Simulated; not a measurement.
**NaCmS2 (NaFeO2 type): how the settings move a single-point run**

Question: which choices in the input matter for NaCmS2 (NaFeO2 type)?

Program: an electronic-structure code. Level of theory: reference: DFT PBEsol, scalar-relativistic, plane waves, PAW. These are calculated values, not measurements.

### Step 1. The structure to begin with

The structure is trigonal, space group R-3m (No. 166). The conventional cell has a = 4.009 Å, b = 4.009 Å, c = 19.737 Å, α = 90.00°, β = 90.00°, γ = 120.00°. Around Na (site symmetry -3m) lie 6 S at 2.92 Å. Cm (site symmetry -3m) has 6 S at 2.77 Å as nearest neighbours. Around S (site symmetry 3m) lie 3 Cm at 2.77 Å and 3 Na at 2.92 Å.

Structure file:

```cif
data_structure
_symmetry_space_group_name_H-M 'R-3m:H'
_symmetry_Int_Tables_number 166
_cell_length_a 4.0089
_cell_length_b 4.0089
_cell_length_c 19.7368
_cell_angle_alpha 90.000
_cell_angle_beta 90.000
_cell_angle_gamma 120.000
_cell_volume 274.70
loop_
_atom_site_label
_atom_site_type_symbol
_atom_site_symmetry_multiplicity
_atom_site_Wyckoff_symbol
_atom_site_fract_x
_atom_site_fract_y
_atom_site_fract_z
_atom_site_occupancy
Na1 Na 3 b 0.66667 0.33333 0.83333 1
Cm1 Cm 3 a 0.00000 0.00000 0.00000 1
S1 S 6 c 0.33333 0.66667 0.92324 1
```

### Step 2. Baseline

The input, input.yaml:

```yaml
crystal:
  lattice:
    - [2.0044549523, 1.1572726063, 6.5789362522]
    - [-2.0044549523, 1.1572726063, 6.5789362522]
    - [0.0, -2.3145452126, 6.5789362522]
  atoms:
    - { symbol: Na, position: [0.5, 0.5, 0.5] }
    - { symbol: Cm, position: [0.0, 0.0, 0.0], spin: 7.24 }
    - { symbol: S, position: [0.2565691406, 0.2565691406, 0.2565691406] }
    - { symbol: S, position: [0.7434308594, 0.7434308594, 0.7434308594] }
basis:
  ecutwfc: 420
  ecutrho_ratio: 4
kpoints:
  mp_grid: { grid: [8, 8, 8] }
  band_path:
    path:
      - [[0.0, 0.0, 0.0], [0.5, 0.5, 0.5], [0.81270478, 0.18729522, 0.5]]
      - [[0.5, -0.18729522, 0.18729522], [0.5, 0.0, 0.0], [0.0, 0.0, 0.0], [0.34364761, -0.34364761, 0.0]]
      - [[0.65635239, 0.0, 0.34364761], [0.5, 0.0, 0.5], [0.0, 0.0, 0.0]]
    npoints: 14
hamiltonian:
  xc: pbesol
scf:
  occupations: { method: gaussian, width: 0.05 }
  lower_state_search: "off"
  n_extra_bands: 20
output:
  forces: true
  stress: true
  eigenvalues: true
  populations: true
  hubbard: { sites: [{ species: Cm, l: f }] }
  dos: { projected: true, de: 0.02, nscf_kmesh: { grid: [12, 12, 12] } }
  bader: false
  write_density: true
  write_potential: true
  elf: true
  volumetric_format: npy
magnetization:
  spin_polarized: true
checkpoint:
  read: start.run
  write: ck
  compress: false
  write_wavefunctions: false
  write_every: 100000
```

The run is started by

```console
$ dft run input.yaml --threads 4 --pin off --max-ram 4096MiB --backend cpu --events-out ev --progress --plain --runs-dir out
```

The main lines of its log:

```text
[...]
Basis set: ecut = 420 eV, 1779 PW (Γ), FFT grids on a1−a3, a2−a3, a3, exchange–correlation on 54×54×96 points (8 copies of the dense FFT grid, shifted against one another)
[...]
Magnetic group: BNS 166.97 (UNI 1327), of the structure as read, at distance tolerance 4.5e-5 Å
k-points: 65 of 512
[...]
SCF iter   1: F=—  HF=-19246.408829 eV  |F-HF|=—  |Δ(HF+E_count)|=         —  Δρ=6.28e-7 (↑2.26e-7 ↓6.28e-7)  dr2=1.92e-10  dr2_m=1.05e-10  M=7.000 μB ∫|m|=7.034 μB  β_m=0.30  ethr=1.84e-7  ⟨swp⟩=3.3  Hψ=38371  notcnv=0
[...]
preconditioner: auto → Resta (q_TF=auto, 2.367 Å⁻¹)  ε∞=2.7  [insulator: Δε(μ)=1.190 eV  Ē_g=17.365 eV  σ=0.050 eV  W_gap=1.00  n_scr=22 (ndim 8)  ℏωp=23.0 eV  f_vac=0.005  D(μ)=0.00/eV (n_scr^D=0)  ε∞_Penn≈2.7]
[...]
SCF iter   2: F=-19246.408829 eV  HF=-19246.408829 eV  |F-HF|=2.18e-11  |Δ(HF+E_count)|=   6.86e-8  Δρ=1.88e-7 (↑1.45e-7 ↓1.88e-7)  dr2=4.46e-11  dr2_m=9.94e-12  M=7.000 μB ∫|m|=7.034 μB  ethr=1.00e-12  ⟨swp⟩=10.8  Hψ=26292  notcnv=0
[...]
SCF converged after 2 iterations
Magnetization: 7.0000 μB (23.0000 up, 16.0000 down)
[...]
Free energy (F): -19246.408829 eV
[...]
E sigma→0 (E₀):  -19246.408829 eV
Fermi energy:    8.491001 eV
[...]
  P = ⅓ Tr σ = -0.0081 GPa (-0.081 kbar)
[...]
```

Wall time 37 s (4 threads of Arm Neoverse N1, shared host); peak memory 0.94 GiB.

### Step 3. Variant: preconditioner ldos, lower_state_search left to its default

The input, input.yaml:

```yaml
crystal:
  lattice:
    - [2.00445495231, 1.157272606294, 6.5789362522]
    - [-2.00445495231, 1.157272606294, 6.5789362522]
    - [0.0, -2.314545212589, 6.5789362522]
  atoms:
    - { symbol: Na, position: [0.5, 0.5, 0.5] }
    - { symbol: Cm, position: [0.0, 0.0, 0.0], spin: 7.0 }
    - { symbol: S, position: [0.2565691406, 0.2565691406, 0.2565691406] }
    - { symbol: S, position: [0.7434308594, 0.7434308594, 0.7434308594] }
basis:
  ecutwfc: 420
  ecutrho_ratio: 4
kpoints:
  mp_grid: { grid: [8, 8, 8] }
hamiltonian:
  xc: pbesol
scf:
  occupations: { method: gaussian, width: 0.05 }
  mixing: { preconditioner: ldos }
output:
  forces: true
  stress: true
magnetization:
  spin_polarized: true
```

The run is started by

```console
$ dft run input.yaml --threads 4 --pin off --max-ram 4096MiB --backend cpu --events-out ev --progress --plain --runs-dir out
```

What it wrote (excerpt; [...] marks lines left out):

```text
Warning: RAYON_NUM_THREADS=4 ignored (pool sized by the plan → 4); use --threads N
[...]
Pseudopotentials: kind: paw
Pseudopotential: Na, paw, valence charge 9, recommended cutoff 420 eV (normal), Na.paw
Pseudopotential: Cm, paw, valence charge 18, recommended cutoff 420 eV (normal), Cm.paw
Pseudopotential: S, paw, valence charge 6, recommended cutoff 420 eV (normal), S.paw
Functional definition: PBEsol
[...]
Crystal: 4 atoms, lattice volume = 91.567 Å³
Basis set: ecut = 420 eV, 1779 PW (Γ), FFT grids on a1−a3, a2−a3, a3, exchange–correlation on 54×54×96 points (8 copies of the dense FFT grid, shifted against one another)
Bands: 28, of which v1, the nominal top of the filled ones, is band 20 counted from 1 (19 counted from 0)
Symmetry: 12 space group operations
Space group: R-3m (ITA 166), of the structure as read, at distance tolerance 4.5e-5 Å
Magnetic group: BNS 166.97 (UNI 1327), of the structure as read, at distance tolerance 4.5e-5 Å
k-points: 65 of 512
[...]
Starting moments: Σ|m| = 7 μB on 1 of 4 sites
[...]
spin=Collinear: LDOS preconditioning applied to the charge; magnetization (m = ρ↑ − ρ↓) channel mixes plain (no charge-response kernel on spin).
SCF iter   1: F=—  HF=-19246.888266 eV  |F-HF|=—  |Δ(HF+E_count)|=         —  Δρ=2.29e-2 (↑2.29e-2 ↓1.79e-2)  dr2=2.44e0  dr2_m=2.29e-2  M=7.000 μB ∫|m|=7.010 μB  β_m=0.30  ethr=3.10e-3  ⟨swp⟩=5.7  Hψ=15570  notcnv=0
[...]
SCF iter  10: F=-19246.408829 eV  HF=-19246.408829 eV  |F-HF|=1.02e-9  |Δ(HF+E_count)|=   8.68e-9  Δρ=9.45e-7 (↑6.88e-7 ↓9.45e-7)  dr2=1.66e-9  dr2_m=3.11e-10  M=7.000 μB ∫|m|=7.034 μB  ethr=3.54e-11  ⟨swp⟩=2.0  Hψ=10747  notcnv=0
[...]
SCF converged after 10 iterations
Magnetization: 7.0000 μB (23.0000 up, 16.0000 down)
Absolute magnetization: 7.0335 μB (∫|ρ↑−ρ↓|, with the PAW one-centre terms)
Spin contamination: 0.0143 ħ² per cell (⟨S²⟩ above its minimum at these occupations)
Per-site moments (μB) at R_I (Å): [(0.0019914954671465274, 1.2030279506090062), (6.577492191003115, 1.1411115617852299), (0.010828494669590247, 1.14111156178523), (0.01082849466958991, 1.1411115617852299)]
Free energy (F): -19246.408829 eV
[...]
E sigma→0 (E₀):  -19246.408829 eV
Fermi energy:    8.490988 eV
[...]
--- Forces (eV/Å), atoms counted from 1 ---
  atom   1  Na     0.00000000     0.00000000     0.00000000
  atom   2  Cm     0.00000000    -0.00000000    -0.00000000
  atom   3  S      0.00000000     0.00000000     0.00002798
  atom   4  S      0.00000000    -0.00000000    -0.00002798
[...]
--- Stress (GPa, compression-positive) ---
       -0.007593       0.000000       0.000000
        0.000000      -0.007593       0.000000
        0.000000       0.000000      -0.008974
  P = ⅓ Tr σ = -0.0081 GPa (-0.081 kbar)
```

Caution: an open 5f shell can settle in several states, and this one may not be the lowest.

Wall time 12 s (4 threads of Arm Neoverse N1, shared host); peak memory 0.59 GiB.

The changed input (mixing and search for lower states) leaves the energy the same to the digits printed.

### Step 4. Changing settings: preconditioner kerker_dos, lower_state_search left to its default

The input, input.yaml:

```yaml
crystal:
  lattice:
    - [2.00445495231, 1.157272606294, 6.5789362522]
    - [-2.00445495231, 1.157272606294, 6.5789362522]
    - [0.0, -2.314545212589, 6.5789362522]
  atoms:
    - { symbol: Na, position: [0.5, 0.5, 0.5] }
    - { symbol: Cm, position: [0.0, 0.0, 0.0], spin: 7.0 }
    - { symbol: S, position: [0.2565691406, 0.2565691406, 0.2565691406] }
    - { symbol: S, position: [0.7434308594, 0.7434308594, 0.7434308594] }
basis:
  ecutwfc: 420
  ecutrho_ratio: 4
kpoints:
  mp_grid: { grid: [8, 8, 8] }
hamiltonian:
  xc: pbesol
scf:
  occupations: { method: gaussian, width: 0.05 }
  mixing: { preconditioner: kerker_dos }
output:
  forces: true
  stress: true
magnetization:
  spin_polarized: true
```

The run is started by

```console
$ dft run input.yaml --threads 4 --pin off --max-ram 4096MiB --backend cpu --events-out ev --progress --plain --runs-dir out
```

What it wrote (excerpt; [...] marks lines left out):

```text
Warning: RAYON_NUM_THREADS=4 ignored (pool sized by the plan → 4); use --threads N
[...]
[... 5 set-up lines as earlier in the session ...]
[...]
Crystal: 4 atoms, lattice volume = 91.567 Å³
Basis set: ecut = 420 eV, 1779 PW (Γ), FFT grids on a1−a3, a2−a3, a3, exchange–correlation on 54×54×96 points (8 copies of the dense FFT grid, shifted against one another)
Bands: 28, of which v1, the nominal top of the filled ones, is band 20 counted from 1 (19 counted from 0)
[... 2 set-up lines as earlier in the session ...]
[...]
SCF converged after 9 iterations
Magnetization: 7.0000 μB (23.0000 up, 16.0000 down)
Absolute magnetization: 7.0335 μB (∫|ρ↑−ρ↓|, with the PAW one-centre terms)
Spin contamination: 0.0143 ħ² per cell (⟨S²⟩ above its minimum at these occupations)
Per-site moments (μB) at R_I (Å): [(0.0019900891791237167, 1.2030279506090062), (6.577485777641906, 1.1411115617852299), (0.010850821469776825, 1.14111156178523), (0.010850821469776445, 1.1411115617852299)]
Free energy (F): -19246.408829 eV
[...]
E sigma→0 (E₀):  -19246.408829 eV
Fermi energy:    8.491038 eV
[...]
--- Forces (eV/Å), atoms counted from 1 ---
  atom   1  Na    -0.00000000     0.00000000    -0.00000000
  atom   2  Cm    -0.00000000     0.00000000     0.00000000
  atom   3  S      0.00000000     0.00000000    -0.00000753
  atom   4  S      0.00000000    -0.00000000     0.00000753
[...]
--- Stress (GPa, compression-positive) ---
       -0.007642       0.000000       0.000000
        0.000000      -0.007642       0.000000
       -0.000000       0.000000      -0.009060
  P = ⅓ Tr σ = -0.0081 GPa (-0.081 kbar)
```

Caution: an open 5f shell can settle in several states, and this one may not be the lowest.

It took 10 s on 4 threads of Arm Neoverse N1, shared host; peak memory 0.59 GiB.

The changed input (mixing and search for lower states) leaves the energy the same to the digits printed.

### Step 5. Side by side

| run | ending | energy change | pressure (GPa) | gap (eV) | abs. moment (μB) | force (eV/Å) | cycles | time |
| --- | --- | --- | --- | --- | --- | --- | --- | --- |
| reference | converged | 0 | 0.0 | 1.19 | 7.03 | 0.00 | - | 37 s (other work) |
| 1: preconditioner ldos, lower_state_search left to its default | converged | 0.0 meV/atom | 0.0 | 1.19 | 7.03 | 0.00 | 10 | 12 s |
| 2: preconditioner kerker_dos, lower_state_search left to its default | converged | 0.0 meV/atom | 0.0 | 1.19 | 7.03 | 0.00 | 9 | 10 s |

Times don't compare one to one where runs were asked for different outputs or read a saved state (see the inputs); cycles count all SCF loops of a run, searches for a lower state included, where those made up much of it.

Residual by cycle in the longest SCF loop of each run; runs are numbered as in the table. The quantity is the density residual dr2, in eV.

| cycle | reference | run 1 | run 2 |
| --- | --- | --- | --- |
| 1 | 1.9e-10 | 2.44 | 2.44 |
| 2 | 4.5e-11 | 0.283 | 0.283 |
| 3 | - | 0.0695 | 0.0888 |
| 4 | - | 0.00481 | 0.00492 |
| 5 | - | 2.0e-4 | 3.5e-4 |
| 6 | - | 8.4e-6 | 1.8e-5 |
| 7 | - | 3.4e-6 | 5.4e-7 |
| 8 | - | 3.4e-7 | 4.0e-8 |
| 9 | - | 1.4e-8 | 4.3e-8 |
| 10 | - | 1.7e-9 | - |

What this shows: Among the runs that keep the physical model, none moves the energy noticeably. The gap of the sound run lacks spin-orbit coupling.
